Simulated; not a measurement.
# Se8: geometry at several levels, part 2 of 2

Wanted for Se8: geometry at several levels.

Gaussian bases. Earlier steps stand in the parts before.

**5. Relaxation, LDA/def2-SVP**

The input, input.yaml:

```yaml
crystal:
  periodic: [false, false, false]
  atoms:
    - { symbol: Se, position_ang: [1.82584947, -1.87335478, 0.85052809] }
    - { symbol: Se, position_ang: [2.73256564, -0.02786146, -0.30874688] }
    - { symbol: Se, position_ang: [1.84470759, 1.92581639, 0.67442722] }
    - { symbol: Se, position_ang: [0.07037607, 2.65884464, -0.69900322] }
    - { symbol: Se, position_ang: [-1.93996343, 1.92718126, 0.2984883] }
    - { symbol: Se, position_ang: [-2.61845165, -0.02596512, -0.84026729] }
    - { symbol: Se, position_ang: [-1.95882206, -1.87198942, 0.47459639] }
    - { symbol: Se, position_ang: [0.04373836, -2.71267151, -0.45001261] }
basis:
  gaussian: { orbitals: def2-SVP }
hamiltonian:
  xc: lda
relax:
  f_tol: 0.002
  max_steps: 150
```

The run is started by

```
$ dft run input.yaml --threads 4 --pin off --max-ram 10240MiB --backend cpu --events-out ev --progress --plain --runs-dir out
```

The log of the run:

```text
Warning: RAYON_NUM_THREADS=4 ignored (pool sized by the plan → 4); use --threads N
The last accepted step is kept in <dir> (removed where the run ends without a failure and the disk answers)
Engine: dft, aarch64-unknown-linux-gnu
Functional definition: SPW92
  exchange = slater_x
  correlation = pw_c
2768 factors; their error is unknown
mean field evaluation 1: about -521994.4476 eV, gradient 3.0e1 eV
mean field evaluation 2: about -521994.9196 eV, gradient 2.2e1 eV
mean field evaluation 4: about -521995.2096 eV, gradient 4.4e-1 eV
mean field evaluation 8: about -521995.2227 eV, gradient 6.9e-2 eV
mean field evaluation 16: about -521994.4621 eV, gradient 3.2e-5 eV
mean field -521994.46209623 eV, -19182.9426614821 hartree, gradient 3.1e-5 eV, S^2 0.000000; 0 other end points of the search recorded, 0 dependent functions left out
the calculation of the forces begins
reference -521994.46213101 eV, -19182.9426627604 hartree; 136, 136 occupied and 120, 120 virtual orbitals, 2768 factors
relax step   1: F+E_penalty+E_count = -521994.46209623 eV  Δ(F+E_penalty+E_count) = +0.000e0 eV  max|allowed force component| = 4.386e-1 eV/Å  Δτ_max = 0.0000 Å  (28 SCF iters, accepted)
these checks for a lower state are left out or cut short: starts, cluster_reference, orbital_swaps, neighbouring_geometries, increment
2768 factors; their error is unknown
mean field -521994.51574557 eV, -19182.9446330589 hartree, gradient 7.6e-5 eV, S^2 0.000000; 0 other end points of the search recorded, 0 dependent functions left out
the calculation of the forces begins
reference -521994.51577976 eV, -19182.9446343156 hartree; 136, 136 occupied and 120, 120 virtual orbitals, 2768 factors
relax step   2: F+E_penalty+E_count = -521994.51574557 eV  Δ(F+E_penalty+E_count) = -5.365e-2 eV  max|allowed force component| = 7.364e-2 eV/Å  Δτ_max = 0.0441 Å  (28 SCF iters, accepted)
these checks for a lower state are left out or cut short: starts, cluster_reference, orbital_swaps, neighbouring_geometries, increment
2768 factors; their error is unknown
mean field -521994.51806658 eV, -19182.9447183546 hartree, gradient 4.4e-5 eV, S^2 0.000000; 0 other end points of the search recorded, 0 dependent functions left out
the calculation of the forces begins
reference -521994.51810089 eV, -19182.9447196153 hartree; 136, 136 occupied and 120, 120 virtual orbitals, 2768 factors
relax step   3: F+E_penalty+E_count = -521994.51806658 eV  Δ(F+E_penalty+E_count) = -2.321e-3 eV  max|allowed force component| = 2.001e-2 eV/Å  Δτ_max = 0.0138 Å  (27 SCF iters, accepted)
these checks for a lower state are left out or cut short: starts, cluster_reference, orbital_swaps, neighbouring_geometries, increment
2768 factors; their error is unknown
mean field evaluation 32: about -521994.5183 eV, gradient 1.8e-1 eV
mean field -521994.51831676 eV, -19182.9447275486 hartree, gradient 3.9e-5 eV, S^2 0.000000; 0 other end points of the search recorded, 0 dependent functions left out
the calculation of the forces begins
reference -521994.51835106 eV, -19182.9447288091 hartree; 136, 136 occupied and 120, 120 virtual orbitals, 2768 factors
relax step   4: F+E_penalty+E_count = -521994.51831676 eV  Δ(F+E_penalty+E_count) = -2.502e-4 eV  max|allowed force component| = 2.035e-3 eV/Å  Δτ_max = 0.0041 Å  (28 SCF iters, accepted)
these checks for a lower state are left out or cut short: starts, cluster_reference, orbital_swaps, neighbouring_geometries, increment
2768 factors; their error is unknown
mean field -521994.51831770 eV, -19182.9447275831 hartree, gradient 1.0e-5 eV, S^2 0.000000; 0 other end points of the search recorded, 0 dependent functions left out
the calculation of the forces begins
reference -521994.51835200 eV, -19182.9447288435 hartree; 136, 136 occupied and 120, 120 virtual orbitals, 2768 factors
relax step   5: F+E_penalty+E_count = -521994.51831770 eV  Δ(F+E_penalty+E_count) = -9.391e-7 eV  max|allowed force component| = 4.465e-5 eV/Å  Δτ_max = 0.0002 Å  (21 SCF iters, accepted)
2768 factors; their error is unknown
mean field -521994.51831770 eV, -19182.9447275831 hartree, gradient 1.0e-5 eV, S^2 0.000000; 1 other end points of the search recorded, 0 dependent functions left out
the calculation of the forces begins
reference -521994.51835200 eV, -19182.9447288435 hartree; 136, 136 occupied and 120, 120 virtual orbitals, 2768 factors
Total energy: -521994.51835200 eV, -19182.9447288435 hartree
Atom 0 at     1.803966    -1.850668     0.836069 Å, force    -0.000022     0.000044    -0.000015 eV/Å
Atom 1 at     2.699261    -0.027337    -0.300856 Å, force     0.000029    -0.000014     0.000015 eV/Å
Atom 2 at     1.822586     1.902117     0.662116 Å, force    -0.000042    -0.000023    -0.000015 eV/Å
Atom 3 at     0.069120     2.627037    -0.686414 Å, force     0.000014     0.000031     0.000011 eV/Å
Atom 4 at    -1.915877     1.903456     0.290769 Å, force     0.000024    -0.000045    -0.000007 eV/Å
Atom 5 at    -2.587349    -0.025451    -0.825979 Å, force    -0.000032     0.000015     0.000008 eV/Å
Atom 6 at    -1.934498    -1.849330     0.464726 Å, force     0.000045     0.000022    -0.000009 eV/Å
Atom 7 at     0.042791    -2.679825    -0.440421 Å, force    -0.000016    -0.000030     0.000011 eV/Å
Dipole moment:    -0.000005     0.000003     0.000054 e Å
```

Run time: 25 s. Hardware: 4 threads of Arm Neoverse V2, shared host; peak memory 0.65 GiB.

The steps of the relaxation:

```
step  energy from step 1 (eV)  largest force component (eV/Å)
   1                   0.0000                          0.4386
   2                  -0.0537                          0.0736
   3                  -0.0560                          0.0200
   4                  -0.0562                          0.0020
   5                  -0.0562                          0.0000
```

Step 1 is the start.

Before: Bond lengths: Se1–Se2 2.360 Å, Se2–Se3 2.360 Å, Se3–Se4 2.360 Å, Se4–Se5 2.360 Å, Se5–Se6 2.360 Å, Se6–Se7 2.360 Å, Se1–Se8 2.360 Å, Se7–Se8 2.360 Å. Angles: Se1–Se2–Se3 107.3°, Se2–Se1–Se8 107.3°, Se2–Se3–Se4 107.3°, Se3–Se4–Se5 107.3°, Se4–Se5–Se6 107.3°, Se5–Se6–Se7 107.3°, Se6–Se7–Se8 107.3°, Se1–Se8–Se7 107.3°.

After: Bond lengths: Se1–Se2 2.328 Å, Se2–Se3 2.328 Å, Se3–Se4 2.328 Å, Se4–Se5 2.328 Å, Se5–Se6 2.328 Å, Se6–Se7 2.328 Å, Se1–Se8 2.328 Å, Se7–Se8 2.328 Å. Angles: Se1–Se2–Se3 107.6°, Se2–Se1–Se8 107.6°, Se2–Se3–Se4 107.6°, Se3–Se4–Se5 107.6°, Se4–Se5–Se6 107.6°, Se5–Se6–Se7 107.6°, Se6–Se7–Se8 107.6°, Se1–Se8–Se7 107.6°.

**6. Relaxation, PBE-D4/def2-SVP**

input.yaml: that of step 5 with these lines changed.

```diff
@@ -14,3 +14,4 @@
 hamiltonian:
-  xc: lda
+  xc: pbe
+  dispersion: d4
 relax:
```

The run is started by

```
$ dft run input.yaml --threads 4 --pin off --max-ram 10240MiB --backend cpu --events-out ev --progress --plain --runs-dir out
```

The log of the run:

```text
Warning: RAYON_NUM_THREADS=4 ignored (pool sized by the plan → 4); use --threads N
[... 2 set-up lines as earlier in the session ...]
Functional definition: PBE
  parameter kappa = 0.804
  parameter beta = 0.06672455060314922
  exchange = pbe_x(kappa = kappa, mu = beta*pi^2/3)
  correlation = pbe_c(beta = beta)
2768 factors; their error is unknown
mean field evaluation 1: about -522660.4309 eV, gradient 2.3e1 eV
mean field evaluation 2: about -522660.7273 eV, gradient 1.7e1 eV
mean field evaluation 4: about -522660.9189 eV, gradient 5.9e-1 eV
mean field evaluation 8: about -522660.1658 eV, gradient 2.3e-1 eV
mean field evaluation 16: about -522660.1659 eV, gradient 1.4e-5 eV
mean field -522660.16589033 eV, -19207.4068246850 hartree, gradient 1.4e-5 eV, S^2 0.000000; 0 other end points of the search recorded, 0 dependent functions left out
the calculation of the forces begins
reference -522660.16592718 eV, -19207.4068260392 hartree; 136, 136 occupied and 120, 120 virtual orbitals, 2768 factors
relax step   1: F+E_penalty+E_count = -522660.89599896 eV  Δ(F+E_penalty+E_count) = +0.000e0 eV  max|allowed force component| = 4.490e-4 eV/Å  Δτ_max = 0.0000 Å  (28 SCF iters, accepted)
these checks for a lower state are left out or cut short: starts, cluster_reference, orbital_swaps, neighbouring_geometries, increment
2768 factors; their error is unknown
mean field -522660.16322473 eV, -19207.4067267261 hartree, gradient 5.4e-5 eV, S^2 0.000000; 0 other end points of the search recorded, 0 dependent functions left out
the calculation of the forces begins
reference -522660.16326164 eV, -19207.4067280826 hartree; 136, 136 occupied and 120, 120 virtual orbitals, 2768 factors
relax step   2: F+E_penalty+E_count = -522660.89333027 eV  Δ(F+E_penalty+E_count) = +2.669e-3 eV  max|allowed force component| = 4.730e-2 eV/Å  Δτ_max = 0.0141 Å  (28 SCF iters, rejected (line search))
relax step   3: F+E_penalty+E_count = -522660.89599896 eV  Δ(F+E_penalty+E_count) = +0.000e0 eV  max|allowed force component| = 4.490e-4 eV/Å  Δτ_max = 0.0000 Å  (28 SCF iters, accepted)
Total energy: -522660.89603581 eV, -19207.4336570365 hartree
Atom 0 at     1.825849    -1.873355     0.850528 Å, force     0.000306    -0.000204     0.000449 eV/Å
Atom 1 at     2.732566    -0.027861    -0.308747 Å, force    -0.000009    -0.000109    -0.000405 eV/Å
Atom 2 at     1.844708     1.925816     0.674427 Å, force     0.000184     0.000369     0.000409 eV/Å
Atom 3 at     0.070376     2.658845    -0.699003 Å, force     0.000129    -0.000068    -0.000392 eV/Å
Atom 4 at    -1.939963     1.927181     0.298488 Å, force    -0.000387     0.000242     0.000359 eV/Å
Atom 5 at    -2.618452    -0.025965    -0.840267 Å, force     0.000089     0.000071    -0.000404 eV/Å
Atom 6 at    -1.958822    -1.871989     0.474596 Å, force    -0.000264    -0.000331     0.000397 eV/Å
Atom 7 at     0.043738    -2.712672    -0.450013 Å, force    -0.000049     0.000030    -0.000414 eV/Å
Dipole moment:    -0.000016     0.000007     0.000159 e Å
```

Run time: 13 s. Hardware: 4 threads of Arm Neoverse V2, shared host; peak memory 0.65 GiB.

The steps of the relaxation:

```
step  energy from step 1 (eV)  largest force component (eV/Å)
   1                   0.0000                          0.0004
   2                   0.0027                          0.0473
   3                   0.0000                          0.0004
```

Step 1 is the start. Step 2 was tried and not accepted.

Before: Bond lengths: Se1–Se2 2.360 Å, Se2–Se3 2.360 Å, Se3–Se4 2.360 Å, Se4–Se5 2.360 Å, Se5–Se6 2.360 Å, Se6–Se7 2.360 Å, Se1–Se8 2.360 Å, Se7–Se8 2.360 Å. Angles: Se1–Se2–Se3 107.3°, Se2–Se1–Se8 107.3°, Se2–Se3–Se4 107.3°, Se3–Se4–Se5 107.3°, Se4–Se5–Se6 107.3°, Se5–Se6–Se7 107.3°, Se6–Se7–Se8 107.3°, Se1–Se8–Se7 107.3°.

After: Bond lengths: Se1–Se2 2.360 Å, Se2–Se3 2.360 Å, Se3–Se4 2.360 Å, Se4–Se5 2.360 Å, Se5–Se6 2.360 Å, Se6–Se7 2.360 Å, Se1–Se8 2.360 Å, Se7–Se8 2.360 Å. Angles: Se1–Se2–Se3 107.3°, Se2–Se1–Se8 107.3°, Se2–Se3–Se4 107.3°, Se3–Se4–Se5 107.3°, Se4–Se5–Se6 107.3°, Se5–Se6–Se7 107.3°, Se6–Se7–Se8 107.3°, Se1–Se8–Se7 107.3°.

**7. The levels compared**

| level | Se1–Se2 (Å) | Se1–Se8 (Å) | Se2–Se3 (Å) | rotational constants (MHz) | dipole (D) | CPU time |
| --- | --- | --- | --- | --- | --- | --- |
| HF/STO-3G | 2.3431 | 2.3431 | 2.3431 | 210.5, 210.5, 117.29 | 0.00 | 2.3 min |
| HF/def2-SVP | 2.3384 | 2.3384 | 2.3384 | 207.53, 207.53, 114.44 | 0.00 | 7.6 min |
| LDA/def2-SVP | 2.3278 | 2.3278 | 2.3278 | 205.35, 205.34, 112.02 | 0.00 | 94 s |
| PBE-D4/def2-SVP | 2.3605 | 2.3605 | 2.3605 | 200.15, 200.15, 109.32 | 0.00 | 49 s |

Constants are for the commonest isotopes at the equilibrium geometry; times are CPU times of the relaxations.

**8. Outcome**

The summary covers parts 1 to 2.

| quantity | value |
| --- | --- |
| Se1–Se2 at PBE-D4/def2-SVP | 2.360 Å |
| Se1–Se8 at PBE-D4/def2-SVP | 2.360 Å |
| Se2–Se3 at PBE-D4/def2-SVP | 2.360 Å |

**Reading.** The Se–Se distance spreads over 0.033 Å, from LDA/def2-SVP (shortest) to PBE-D4/def2-SVP.
